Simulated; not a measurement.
# Y3Ge4Os: a trial structure relaxed, part 2 of 2

Where does this trial cell of Y3Ge4Os go when cell and atoms are let free?

DFT PBE, scalar-relativistic, plane waves, PAW. Earlier steps stand in the parts before.

**4. Spin check on a coarse mesh**

File input.yaml:

```yaml
crystal:
  lattice:
    - [-3.4488062722, 3.4488062722, 3.4488062722]
    - [3.4488062722, -3.4488062722, 3.4488062722]
    - [3.4488062722, 3.4488062722, -3.4488062722]
  atoms:
    - { symbol: "Y", position: [0.5, 0.5, 0.0] }
    - { symbol: "Y", position: [0.5, 0.0, 0.5] }
    - { symbol: "Y", position: [0.0, 0.5, 0.5] }
    - { symbol: Ge, position: [0.5, 0.5, 0.5] }
    - { symbol: Ge, position: [0.0, 0.0, 0.5] }
    - { symbol: Ge, position: [0.0, 0.5, 0.0] }
    - { symbol: Ge, position: [0.5, 0.0, 0.0] }
    - { symbol: Os, position: [0.0, 0.0, 0.0], spin: 1.0 }
basis:
  ecutwfc: 420
kpoints:
  mp_grid: { grid: [4, 4, 4] }
hamiltonian:
  xc: pbe
scf:
  occupations: { method: gaussian, width: 0.1 }
  lower_state_search: "off"
output:
  forces: true
  stress: true
  eigenvalues: true
  populations: true
magnetization:
  spin_polarized: true
```

Launch:

```bash
> dft run input.yaml --threads 1 --pin off --max-ram 2560MiB --backend cpu --events-out ev --progress --plain --runs-dir out
```

The log of the run, shortened:

```text
[...]
SCF converged after 17 iterations
Magnetization: 1.1880 μB (53.0940 up, 51.9060 down)
Absolute magnetization: 1.2625 μB (∫|ρ↑−ρ↓|, with the PAW one-centre terms)
Spin contamination: 0.0365 ħ² per cell (⟨S²⟩ above its minimum at these occupations)
[...]
Free energy (F): -40111.937036 eV
[...]
E sigma→0 (E₀):  -40111.906497 eV
Entropy (-TS):   -0.061077 eV (-7.635 meV/atom)
Fermi energy:    12.869653 eV
[...]
--- Forces (eV/Å), atoms counted from 1 ---
  atom   1  Y      0.00000000     0.00000000     0.00000000
  atom   2  Y      0.00000000     0.00000000    -0.00000000
  atom   3  Y      0.00000000    -0.00000000     0.00000000
  atom   4  Ge     0.00000000    -0.00000000     0.00000000
  atom   5  Ge     0.00000000     0.00000000    -0.00000000
  atom   6  Ge     0.00000000    -0.00000000     0.00000000
  atom   7  Ge     0.00000000    -0.00000000    -0.00000000
  atom   8  Os    -0.00000000     0.00000000    -0.00000000
[...]
--- Stress (GPa, compression-positive) ---
        0.421121       0.000000       0.000000
        0.000000       0.421121      -0.000000
        0.000000       0.000000       0.421121
  P = ⅓ Tr σ = 0.4211 GPa (4.211 kbar)
--- Band table (eV; the first three rows and the last of 16) ---
[...]
--- Löwdin populations: 8 sites ---
  site symbol       q [e]    m [muB]
     0      Y     10.6890     0.0423
     1      Y     10.6890     0.0423
     2      Y     10.6890     0.0423
     3     Ge     14.2282     0.0551
     4     Ge     14.2282     0.0551
     5     Ge     14.2282     0.0551
     6     Ge     14.2282     0.0551
     7     Os     15.7887     0.8328
  spilling = 0.002206 (of n_electrons = 105.000000)
```

Wall time 35 s (1 thread of Intel Xeon at 2.50GHz (Skylake/Cascade Lake), shared host); peak memory 0.56 GiB.

Site by site:

| atom | moment in the atom's sphere (μB) | Löwdin electrons |
| --- | --- | --- |
| Y1 | 0.03 | 10.69 |
| Y2 | 0.03 | 10.69 |
| Y3 | 0.03 | 10.69 |
| Ge4 | 0.04 | 14.23 |
| Ge5 | 0.04 | 14.23 |
| Ge6 | 0.04 | 14.23 |
| Ge7 | 0.04 | 14.23 |
| Os8 | 0.73 | 15.79 |

The Löwdin counts miss 0.23 of the 105 electrons, which the atomic orbitals do not span, so they are no charges.

The same cell is solved with trial moments on Os. The largest site moment that stays is 0.73 μB and the cell's total 1.19 μB. The workflow keeps spin only above 0.25 μB on a site, so spin is kept from here on.

**5. Relaxation on the finer mesh**

The end of the coarse run is made exact in the group found at a tolerance of 0.06 Å and reduced to its primitive cell.

input.yaml, as its differences from that of step 4:

```diff
@@ -13,3 +13,3 @@
     - { symbol: Ge, position: [0.5, 0.0, 0.0] }
-    - { symbol: Os, position: [0.0, 0.0, 0.0], spin: 1.0 }
+    - { symbol: Os, position: [0.0, 0.0, 0.0], spin: 0.81 }
 basis:
@@ -17,3 +17,3 @@
 kpoints:
-  mp_grid: { grid: [4, 4, 4] }
+  mp_grid: { grid: [8, 8, 8] }
 hamiltonian:
@@ -22,3 +22,2 @@
   occupations: { method: gaussian, width: 0.1 }
-  lower_state_search: "off"
 output:
@@ -28,3 +27,12 @@
   populations: true
+  write_density: true
+  write_potential: true
+  elf: true
+  volumetric_format: npy
 magnetization:
   spin_polarized: true
+relax:
+  adjacent_minimum: "off"
+  f_tol: 0.01
+  max_steps: 80
+  cell: { stress_tol: 0.05 }
```

Launch:

```bash
> dft run input.yaml --threads 1 --pin off --max-ram 2560MiB --backend cpu --events-out ev --progress --plain --runs-dir out
```

The log of the run:

```text
Warning: RAYON_NUM_THREADS=1 ignored (pool sized by the plan → 1); use --threads N
[... 10 set-up lines as earlier in the session ...]
Crystal: 8 atoms, lattice volume = 164.084 Å³
Basis set: ecut = 420 eV, 3151 PW (Γ), exchange–correlation on 80×80×80 points (8 copies of the dense FFT grid, shifted against one another)
Bands: 64, of which v1, the nominal top of the filled ones, is band 53 counted from 1 (52 counted from 0)
[... 1 set-up line as earlier in the session ...]
Space group: Im-3m (ITA 229), of the structure as read, at distance tolerance 5.5e-5 Å
Magnetic group: BNS 229.140 (UNI 1642), of the structure as read, at distance tolerance 5.5e-5 Å
k-points: 29 of 512
[... 7 set-up lines as earlier in the session ...]
Initial density: superposition of atomic densities (chi_scale 0.1, normalization cell, long waves kept (reshape's long-wave potential 0.00 eV rms))
Starting moments: Σ|m| = 0.81 μB on 1 of 8 sites
[... 2 set-up lines as earlier in the session ...]
SCF iter   1: F=—  HF=-40114.772128 eV  |F-HF|=—  |Δ(HF+E_count)|=         —  Δρ=4.59e-2 (↑4.59e-2 ↓4.53e-2)  dr2=4.33e1  dr2_m=4.86e-3  M=1.165 μB ∫|m|=1.178 μB  β_m=0.30  ethr=3.10e-3  ⟨swp⟩=5.5  Hψ=11855  notcnv=0
Mixer restart at iter 1: flushing history
preconditioner: auto → Kerker (q_TF=auto, 2.533 Å⁻¹)  [metal: Δε(μ)=0.011 eV  Ē_g=17.686 eV  σ=0.100 eV  W_gap=0.06  n_scr=42 (ndim 8)  ℏωp=27.7 eV  f_vac=0.000  D(μ)=12.93/eV (n_scr^D=140)]
spin=Collinear: Kerker preconditioning applied to the charge; magnetization (m = ρ↑ − ρ↓) channel mixes plain (no charge-response kernel on spin).
SCF iter   2: F=—  HF=-40113.443521 eV  |F-HF|=—  |Δ(HF+E_count)|=    1.33e0  Δρ=2.60e-2 (↑2.51e-2 ↓2.60e-2)  dr2=1.51e1  dr2_m=2.87e-3  M=1.168 μB ∫|m|=1.190 μB  β_m=0.49  ethr=3.10e-3  ⟨swp⟩=2.9  Hψ=7947  notcnv=0  defer=191
SCF iter   3: F=—  HF=-40110.500486 eV  |F-HF|=—  |Δ(HF+E_count)|=    2.94e0  Δρ=1.06e-2 (↑1.06e-2 ↓8.35e-3)  dr2=6.90e-1  dr2_m=1.25e-2  M=1.295 μB ∫|m|=1.323 μB  β_m=0.74  ethr=3.10e-3  ⟨swp⟩=3.2  Hψ=7865  notcnv=0  defer=194
SCF iter   4: F=—  HF=-40111.888338 eV  |F-HF|=—  |Δ(HF+E_count)|=    1.39e0  Δρ=3.33e-3 (↑3.33e-3 ↓2.61e-3)  dr2=6.86e-2  dr2_m=6.44e-4  M=1.423 μB ∫|m|=1.470 μB  β_m=0.68  ethr=6.57e-4  ⟨swp⟩=2.3  Hψ=7776  notcnv=0  defer=225
SCF iter   5: F=—  HF=-40111.935618 eV  |F-HF|=—  |Δ(HF+E_count)|=         —  Δρ=2.51e-3 (↑2.51e-3 ↓1.56e-3)  dr2=4.64e-2  dr2_m=1.07e-3  M=1.507 μB ∫|m|=1.563 μB  β_m=0.68  ethr=6.53e-5  ⟨swp⟩=2.0  Hψ=6412  notcnv=0  defer=224
Mixer restart at iter 5: flushing history
SCF iter   6: F=—  HF=-40111.943173 eV  |F-HF|=—  |Δ(HF+E_count)|=   7.55e-3  Δρ=1.32e-3 (↑1.32e-3 ↓9.67e-4)  dr2=1.86e-2  dr2_m=1.96e-4  M=1.528 μB ∫|m|=1.590 μB  β_m=0.84  ethr=4.41e-5  ⟨swp⟩=2.0  Hψ=4432  notcnv=0  defer=225
SCF iter   7: F=—  HF=-40111.936985 eV  |F-HF|=—  |Δ(HF+E_count)|=   6.19e-3  Δρ=1.22e-3 (↑4.48e-4 ↓1.22e-3)  dr2=6.34e-3  dr2_m=4.55e-4  M=1.610 μB ∫|m|=1.679 μB  β_m=0.66  ethr=1.77e-5  ⟨swp⟩=2.1  Hψ=6529  notcnv=0  defer=222
SCF iter   8: F=—  HF=-40111.938940 eV  |F-HF|=—  |Δ(HF+E_count)|=   1.96e-3  Δρ=9.14e-4 (↑2.32e-4 ↓9.14e-4)  dr2=2.74e-3  dr2_m=3.91e-4  M=1.624 μB ∫|m|=1.694 μB  β_m=0.83  ethr=6.04e-6  ⟨swp⟩=2.0  Hψ=6654  notcnv=0  defer=219
SCF iter   9: F=—  HF=-40111.941017 eV  |F-HF|=—  |Δ(HF+E_count)|=   2.08e-3  Δρ=3.92e-4 (↑3.27e-4 ↓3.92e-4)  dr2=1.85e-4  dr2_m=1.64e-4  M=1.650 μB ∫|m|=1.721 μB  β_m=0.92  ethr=2.61e-6  ⟨swp⟩=2.1  Hψ=5706  notcnv=0  defer=219
SCF iter  10: F=—  HF=-40111.940839 eV  |F-HF|=—  |Δ(HF+E_count)|=   1.78e-4  Δρ=3.82e-4 (↑7.58e-5 ↓3.82e-4)  dr2=7.53e-4  dr2_m=5.65e-5  M=1.667 μB ∫|m|=1.740 μB  β_m=0.92  ethr=1.76e-7  ⟨swp⟩=2.2  Hψ=6830  notcnv=0  defer=216
SCF iter  11: F=—  HF=-40111.940940 eV  |F-HF|=—  |Δ(HF+E_count)|=   1.00e-4  Δρ=6.53e-5 (↑1.93e-5 ↓6.53e-5)  dr2=2.87e-5  dr2_m=1.52e-6  M=1.674 μB ∫|m|=1.749 μB  β_m=0.96  ethr=1.76e-7  ⟨swp⟩=2.2  Hψ=5768  notcnv=0  defer=216
SCF iter  12: F=—  HF=-40111.940936 eV  |F-HF|=—  |Δ(HF+E_count)|=   3.79e-6  Δρ=5.61e-6 (↑3.87e-6 ↓5.61e-6)  dr2=9.52e-8  dr2_m=1.85e-8  M=1.675 μB ∫|m|=1.750 μB  β_m=0.98  ethr=2.73e-8  ⟨swp⟩=2.0  Hψ=4467  notcnv=0  defer=216
SCF iter  13: F=—  HF=-40111.940936 eV  |F-HF|=—  |Δ(HF+E_count)|=   1.79e-8  Δρ=2.61e-6 (↑5.98e-7 ↓2.61e-6)  dr2=3.92e-8  dr2_m=2.29e-9  M=1.675 μB ∫|m|=1.751 μB  β_m=0.99  ethr=9.07e-11  ⟨swp⟩=2.1  Hψ=4731  notcnv=0  defer=216
SCF iter  14: F=—  HF=-40111.940936 eV  |F-HF|=—  |Δ(HF+E_count)|=   6.45e-9  Δρ=8.12e-7 (↑1.48e-7 ↓8.12e-7)  dr2=2.52e-9  dr2_m=2.87e-10  M=1.675 μB ∫|m|=1.751 μB  β_m=0.99  ethr=3.73e-11  ⟨swp⟩=2.0  Hψ=4412  notcnv=0  defer=216
SCF iter  15: F=-40111.940936 eV  HF=-40111.940936 eV  |F-HF|=1.46e-11  |Δ(HF+E_count)|=  4.44e-10  Δρ=8.05e-8 (↑5.82e-8 ↓8.05e-8)  dr2=2.12e-11  dr2_m=4.44e-12  M=1.675 μB ∫|m|=1.751 μB  ethr=2.40e-12  ⟨swp⟩=11.3  Hψ=18576  notcnv=0
SCF 1 converged in 15 iterations: F = -40111.940936 eV  dr2 = 2.12e-11
relax step   1: F+E_penalty+E_count = -40111.94093582 eV  Δ(F+E_penalty+E_count) = +0.000e0 eV  max|allowed force component| = 1.100e-28 eV/Å  Δτ_max = 0.0000 Å  P = +0.552 GPa  Ω = 164.084 Å³  (15 SCF iters, accepted)
[... 21 lines left out ...]
relax step   2: F+E_penalty+E_count = -40111.94018036 eV  Δ(F+E_penalty+E_count) = +7.555e-4 eV  max|allowed force component| = 3.070e-29 eV/Å  Δτ_max = 0.0000 Å  P = -0.600 GPa  Ω = 166.361 Å³  energy of the carried Pulay correction = -3.179e-4 eV  (10 SCF iters, dr2 threshold 7.61e-7 eV, rejected (line search))
[... 17 lines left out ...]
relax step   3: F+E_penalty+E_count = -40111.94261707 eV  Δ(F+E_penalty+E_count) = -1.681e-3 eV  max|allowed force component| = 2.734e-29 eV/Å  Δτ_max = 0.0000 Å  P = -0.006 GPa  Ω = 165.167 Å³  energy of the carried Pulay correction = -1.518e-4 eV  (11 SCF iters, accepted)
[... 15 lines left out ...]
relax step   4: F+E_penalty+E_count = -40111.94276320 eV  Δ(F+E_penalty+E_count) = -1.461e-4 eV  max|allowed force component| = 1.446e-29 eV/Å  Δτ_max = 0.0000 Å  P = -0.006 GPa  Ω = 165.167 Å³  stress off target by 6.42e-3 GPa  SCF on the basis re-selected at this cell (its energy is not comparable with the rows above)  (9 SCF iters)
basis re-selected at this cell: Δ(F+E_penalty+E_count) = -1.461e-4 eV, ΔP = -0.000 GPa vs the last step (what re-selecting the basis moved, of the pressure what is left beyond the Pulay correction that the steps carried, after the strain that the cell walked since its last selection, with what the two solves' SCF thresholds leave and, on support functions, any second-order correction that the steps lacked; it is no measure of the basis error at this ecutwfc). The dense FFT grid was sized anew with the basis: this SCF ran on 45×45×45 points, the steps before it on 40×40×40, so part of this shift can come from that change (see relax.cell in the input reference). This SCF's stress stands 6.42e-3 GPa from its target on what of the cell is left free (relax.cell.stress_tol is 5.00e-2 GPa) and its largest allowed force component is 1.45e-29 eV/Å (relax.f_tol is 1.00e-2 eV/Å): within both
SCF converged after 9 iterations
Magnetization: 1.7005 μB (53.3502 up, 51.6498 down)
Absolute magnetization: 1.7815 μB (∫|ρ↑−ρ↓|, with the PAW one-centre terms)
Spin contamination: 0.0542 ħ² per cell (⟨S²⟩ above its minimum at these occupations)
Per-site moments (μB) at R_I (Å): [(0.047386891820943564, 1.2347409711976791), (0.0473868918209426, 1.2347409711976791), (0.047386891820943564, 1.2347409711976791), (0.051496710821637835, 1.2347409711976791), (0.051496710821637495, 1.2347409711976791), (0.05149671082163774, 1.2347409711976791), (0.0514967108216378, 1.2347409711976791), (1.0255376839026094, 1.2347409711976791)]
Free energy (F): -40111.942763 eV
Harris-Foulkes:  -40111.942763 eV  (|F-HF|=1.46e-11)
Internal energy: -40111.893382 eV  (E = F + TS)
E sigma→0 (E₀):  -40111.918073 eV
Entropy (-TS):   -0.049381 eV (-6.173 meV/atom)
Fermi energy:    12.792710 eV
--- Per-component energies (eV) ---
  E_band       = -831.339492
  E_kinetic    = 1931.477171
  E_local      = -11523.788103  (includes V_loc(G=0)·N_el)
  E_nonlocal   = 1815.121391
  E_hartree    = 4850.267235
  E_xc         = -1092.485535
  E_vxc        = -1144.223309  (∫ρ·V_xc dr)
  E_paw        = -25561.518507  (= ΣΔE_a)
  E_vpaw       = -1610.462108  (= ΣTr[D̂ρ^β])
  E_aug_tail   = 0.001010  (compensation charges beyond the density's cutoff)
  E_ewald      = -10530.968044
  E_smearing   = -0.049381  (= −TS)
  E_closure    = 0.000000  (closes the sum)
  Σ components = -40111.942763   (vs F -40111.942763, Δ=0.00e0)
--- Forces (eV/Å), atoms counted from 1 ---
  atom   1  Y      0.00000000    -0.00000000     0.00000000
  atom   2  Y      0.00000000    -0.00000000     0.00000000
  atom   3  Y      0.00000000    -0.00000000     0.00000000
  atom   4  Ge     0.00000000     0.00000000     0.00000000
  atom   5  Ge     0.00000000     0.00000000    -0.00000000
  atom   6  Ge     0.00000000    -0.00000000     0.00000000
  atom   7  Ge     0.00000000    -0.00000000    -0.00000000
  atom   8  Os     0.00000000    -0.00000000    -0.00000000
  max |Σ_I F_I| component: 9.44e-29 eV/Å
--- Stress (GPa, compression-positive) ---
       -0.006416      -0.000000      -0.000000
       -0.000000      -0.006416       0.000000
        0.000000       0.000000      -0.006416
  P = ⅓ Tr σ = -0.0064 GPa (-0.064 kbar)
--- Band table (eV; the first three rows and the last of 58) ---
  k-point 0 ↑: bands = ["-72.5766", "-32.0803", "-32.0803", "-32.0803", "-29.4837", "-29.4274", "-29.4274", "-11.3765", "-11.3765", "-11.3757", "-11.3672", "-11.3672", "-11.3672", "-11.3670", "-11.3670", "-11.3670", "-11.3652", "-11.3652", "-11.3616", "-11.3616", "-11.3616", "-11.3512", "-11.3512", "-11.3512", "-11.3284", "-11.3284", "-11.3284", "-9.7891", "-9.7891", "-9.7891", "-9.5360", "-9.5360", "-9.5360", "-9.3193", "-9.3193", "-9.3193", "2.3014", "4.7252", "4.7252", "4.7252", "10.2417", "10.2417", "10.2417", "10.6030", "10.6030", "10.6030", "10.8466", "10.8466", "10.9935", "12.0537", "12.0537", "12.0537", "12.2104", "12.2104", "14.6688", "14.6688", "14.6688", "15.2849", "15.2849", "15.2849", "16.2570", "16.2570", "16.2937", "16.2937"]
[... 3 lines left out ...]
--- Relaxed structure (3 steps of the walk, 2 accepted, 1 SCFs on fresh bases) ---
  F+E_penalty+E_count = -40111.94276320 eV   max|allowed force component| = 1.446e-29 eV/Å   (the final SCF, on the basis selected at the relaxed cell)
  cell:  # Å, volume = 165.1672 Å³
    - [-3.456378337456679, 3.456378337456679, 3.456378337456679]
    - [3.456378337456679, -3.456378337456679, 3.456378337456679]
    - [3.456378337456679, 3.456378337456679, -3.456378337456679]
  atoms:
    - { symbol: Y, position: [0.5, 0.5, 1.7185381288642566e-35] }
    - { symbol: Y, position: [0.5, 2.011055257138222e-36, 0.5] }
    - { symbol: Y, position: [1.2249154748254788e-35, 0.5, 0.5] }
    - { symbol: Ge, position: [0.5, 0.5, 0.5] }
    - { symbol: Ge, position: [0.0, 0.0, 0.5] }
    - { symbol: Ge, position: [0.0, 0.5, 0.0] }
    - { symbol: Ge, position: [0.5, 0.0, 0.0] }
    - { symbol: Os, position: [-1.8814509910725238e-47, -2.8906229462137087e-46, -3.125060336841199e-46] }
--- Löwdin populations: 8 sites ---
  site symbol       q [e]    m [muB]
     0      Y     10.6853     0.0863
     1      Y     10.6853     0.0863
     2      Y     10.6853     0.0863
     3     Ge     14.2379     0.0648
     4     Ge     14.2379     0.0648
     5     Ge     14.2379     0.0648
     6     Ge     14.2379     0.0648
     7     Os     15.7577     1.1648
  spilling = 0.002236 (of n_electrons = 105.000000)
```

Wall time 6.2 min (1 thread of Intel Xeon at 2.50GHz (Skylake/Cascade Lake), shared host); peak memory 0.83 GiB.

Relaxation path:

```
step  energy from step 1 (eV/cell)  largest force component (eV/Å)  pressure (GPa)  volume (Å³)
   1                        0.0000                          0.0000            0.55       164.08
   2                        0.0008                          0.0000           -0.60       166.36
   3                       -0.0017                          0.0000           -0.01       165.17
   4                       -0.0018                          0.0000           -0.01       165.17
```

Step 1 is the start. Step 4 repeats the geometry before it on a plane-wave basis chosen anew for that cell, so its energy need not be comparable with the rows above. Step 2 was tried and not accepted.

Lengths and angles in the start's conventional setting:

|  | before | after | change |
| --- | --- | --- | --- |
| a (Å) | 6.898 | 6.913 | +0.2 % |
| b (Å) | 6.898 | 6.913 | +0.2 % |
| c (Å) | 6.898 | 6.913 | +0.2 % |
| volume (Å³/atom) | 20.51 | 20.65 | +0.7 % |
| shortest distance (Å) | 2.987 | 2.993 | +0.2 % |
| space group (0.01 Å) | Im-3m | Im-3m | same |

Forces and stress were held to the start's 48 operations: a distortion of lower symmetry was not tested.

By site:

| atom | moment in the atom's sphere (μB) | Löwdin electrons |
| --- | --- | --- |
| Y1 | 0.05 | 10.69 |
| Y2 | 0.05 | 10.69 |
| Y3 | 0.05 | 10.69 |
| Ge4 | 0.05 | 14.24 |
| Ge5 | 0.05 | 14.24 |
| Ge6 | 0.05 | 14.24 |
| Ge7 | 0.05 | 14.24 |
| Os8 | 1.03 | 15.76 |

The Löwdin counts miss 0.23 of the 105 electrons, which the atomic orbitals do not span, so they are no charges.

The maps below are laid out on this run's own conventional cell (a, b, c = 6.913, 6.913, 6.913 Å).

Density in a lattice plane of the grid's cell (edges 6.91 and 6.91 Å, at 0.000 of the third edge), which holds Y and Os.

Ten even steps from ' ' (0.11 e/Å³) to '@' (7.78 e/Å³):
```
@@##==..            ::======::            ..==##
==--..              ..::::::..              ..--
                                                
                                                
                                                
                                                
                                                
::::..              ..::::::..              ..::
====::              ::======::              ::==
--==--..          ..--==--==--..          ..--==
====::              ::======::              ::==
::::..              ..::::::..              ..::
                                                
                                                
                                                
                                                
                                                
==--..              ..::::::..              ..--
@@##==..            ::======::            ..==##
@@@@**..          ..--==--==--..          ..**@@
```
Columns run along the first of these edges and rows up along the second, over one cell in 24 and 20 even steps from the bottom left corner. Atoms in the plane (fractional): Y at (0.00, 0.50), Y at (0.50, 0.50), Y at (0.50, 0.00), Os at (0.00, 0.00).

ELF in the same plane.

Ten even steps from '0' (0.08) to '9' (0.85):
```
677433201699899610233477
764222100279997200122246
432222110013431001122223
332222222100000122222223
222122333211011233322122
000012333200000233321000
430002331013431013320003
997201210279997201210279
899610101699899610101699
379820002897379820002897
899610101699899610101699
997201210279997201210279
430002331013431013320003
000012333200000233321000
222122333211011233322122
332222222100000122222223
432222110013431001122223
764222100279997200122246
677433201699899610233477
258534202897379820243585
```
Columns run along the first of these edges and rows up along the second, over one cell in 24 and 20 even steps from the bottom left corner. Atoms in the plane (fractional): Y at (0.00, 0.50), Y at (0.50, 0.50), Y at (0.50, 0.00), Os at (0.00, 0.00).

Both are smooth fields of the valence electrons: close to the nuclei they are not physical.

Spin density (up less down) in a lattice plane of the grid's cell (edges 6.91 and 6.91 Å, at 0.000 of the third edge), which holds Y and Os.

Values in e/Å³, 12 rows by 12 columns:
```
0.11 0.19 0.03 0.00 0.00 0.01 0.01 0.01 0.00 0.00 0.03 0.19
0.02 0.03 0.01 0.00 0.00 0.00 0.00 0.00 0.00 0.00 0.01 0.03
0.00 0.00 0.00 0.00 0.00 0.00 0.00 0.00 0.00 0.00 0.00 0.00
0.00 0.00 0.00 0.00 0.00 0.00 0.00 0.00 0.00 0.00 0.00 0.00
0.00 0.01 0.00 0.00 0.00 0.00 0.01 0.00 0.00 0.00 0.00 0.01
0.00 0.01 0.00 0.00 0.00 0.01 0.00 0.01 0.00 0.00 0.00 0.01
0.00 0.01 0.00 0.00 0.00 0.00 0.01 0.00 0.00 0.00 0.00 0.01
0.00 0.00 0.00 0.00 0.00 0.00 0.00 0.00 0.00 0.00 0.00 0.00
0.00 0.00 0.00 0.00 0.00 0.00 0.00 0.00 0.00 0.00 0.00 0.00
0.02 0.03 0.01 0.00 0.00 0.00 0.00 0.00 0.00 0.00 0.01 0.03
0.11 0.19 0.03 0.00 0.00 0.01 0.01 0.01 0.00 0.00 0.03 0.19
0.23 0.11 0.02 0.00 0.00 0.00 0.00 0.00 0.00 0.00 0.02 0.11
```
Columns run along the first of these edges and rows up along the second, over one cell in 12 and 12 even steps from the bottom left corner. Atoms in the plane (fractional): Y at (0.00, 0.50), Y at (0.50, 0.50), Y at (0.50, 0.00), Os at (0.00, 0.00).

Maxima of ELF outside the ion cores: 0.62 beside Ge, off the lines to its neighbours, 1.3 Å from Ge.

**6. Summary of results**

What follows sums up all 2 parts. Changes of volume or cell count from the first structure of part 1.

| quantity | value |
| --- | --- |
| symmetry at the end (tolerance 0.05 Å) | space group Im-3m (No. 229) |
| conventional cell | a = 6.913 Å, b = 6.913 Å, c = 6.913 Å, α = 90.00°, β = 90.00°, γ = 90.00° |
| volume | 20.65 Å³/atom |
| energy over the elements | -0.18 eV/atom |
| gap on the mesh | none (metal) |
| total moment | 1.70 μB/cell |

What this shows: The space group Im-3m (No. 229) is kept, and the volume per atom shrinks by 14.5 % from the first guess. It lies below the elements, which doesn't yet make it stable: competing phases were not computed in this session. No finished test with a distortion of lower symmetry is shown, so the end may be a saddle point. Spin-orbit coupling is left out for Os. Other magnetic orders were not searched.
